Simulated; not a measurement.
# Nb2B3: relaxation

Computed with an electronic-structure code (DFT PBEsol, scalar-relativistic, plane waves, PAW, unless a step's input says otherwise).

## Step 1: The system as given

It takes space group Cmcm (No. 63, orthorhombic). Conventional cell: a = 3.322 Å, b = 19.582 Å, c = 3.138 Å, α = 90.00°, β = 90.00°, γ = 90.00°. Around Nb (site symmetry m2m) lie 12 B at 2.45 to 2.51 Å. Nb (site symmetry m2m) has 7 B at 2.38 to 2.60 Å as nearest neighbours. B (site symmetry m2m) has 3 B at 1.81 to 1.82 Å and 6 Nb at 2.45 to 2.46 Å as nearest neighbours. B (site symmetry m2m) is surrounded by 3 B at 1.82 to 1.84 Å and 6 Nb at 2.38 to 2.46 Å. Around B (site symmetry m2m) lie 2 B at 1.84 Å and 7 Nb at 2.40 to 2.60 Å.

As a file:

```cif
data_structure
_symmetry_space_group_name_H-M 'Cmcm'
_symmetry_Int_Tables_number 63
_cell_length_a 3.3219
_cell_length_b 19.5825
_cell_length_c 3.1380
_cell_angle_alpha 90.000
_cell_angle_beta 90.000
_cell_angle_gamma 90.000
_cell_volume 204.12
loop_
_atom_site_label
_atom_site_type_symbol
_atom_site_symmetry_multiplicity
_atom_site_Wyckoff_symbol
_atom_site_fract_x
_atom_site_fract_y
_atom_site_fract_z
_atom_site_occupancy
Nb1 Nb 4 c 0.00000 0.43108 0.25000 1
Nb2 Nb 4 c 0.50000 0.20238 0.25000 1
B1 B 4 c 0.00000 0.02291 0.25000 1
B2 B 4 c 0.00000 0.11566 0.25000 1
B3 B 4 c 0.50000 0.33507 0.25000 1
```

Source of the structure: the Materials Project (structure only). Such an entry need not be the stable form.

(A quick probe on a coarse mesh, which set the mesh and smearing, is not shown.)

## Step 3: Full relaxation

File input.yaml:

```yaml
crystal:
  lattice:
    - [1.660929665, -9.79124629, 0.0]
    - [1.660929665, 9.79124629, 0.0]
    - [0.0, 0.0, 3.13795583]
  atoms:
    - { symbol: Nb, position: [0.56892007, 0.43107993, 0.75] }
    - { symbol: Nb, position: [0.43107993, 0.56892007, 0.25] }
    - { symbol: Nb, position: [0.29762113, 0.70237888, 0.75] }
    - { symbol: Nb, position: [0.70237888, 0.29762113, 0.25] }
    - { symbol: B, position: [0.97709186, 0.02290813, 0.75] }
    - { symbol: B, position: [0.02290813, 0.97709186, 0.25] }
    - { symbol: B, position: [0.8843428, 0.1156572, 0.75] }
    - { symbol: B, position: [0.1156572, 0.8843428, 0.25] }
    - { symbol: B, position: [0.16492606, 0.83507394, 0.75] }
    - { symbol: B, position: [0.83507394, 0.16492606, 0.25] }
basis:
  ecutwfc: 420
kpoints:
  mp_grid: { grid: [12, 12, 12] }
hamiltonian:
  xc: pbesol
scf:
  occupations: { method: gaussian, width: 0.1 }
output:
  forces: true
  stress: true
  eigenvalues: true
  write_density: true
  write_potential: true
  elf: true
  volumetric_format: npy
relax:
  adjacent_minimum: "off"
  f_tol: 0.01
  max_steps: 80
  cell: { stress_tol: 0.05 }
```

The run is started by

```
> dft run input.yaml --threads 4 --pin off --max-ram 9216MiB --backend cpu --events-out ev --progress --plain --runs-dir out
```

**Question.** How long does this run take on 4 threads of Arm Neoverse V2, shared host, and how much memory does it need?

About 1.9 min, with a peak of 1.2 GiB.
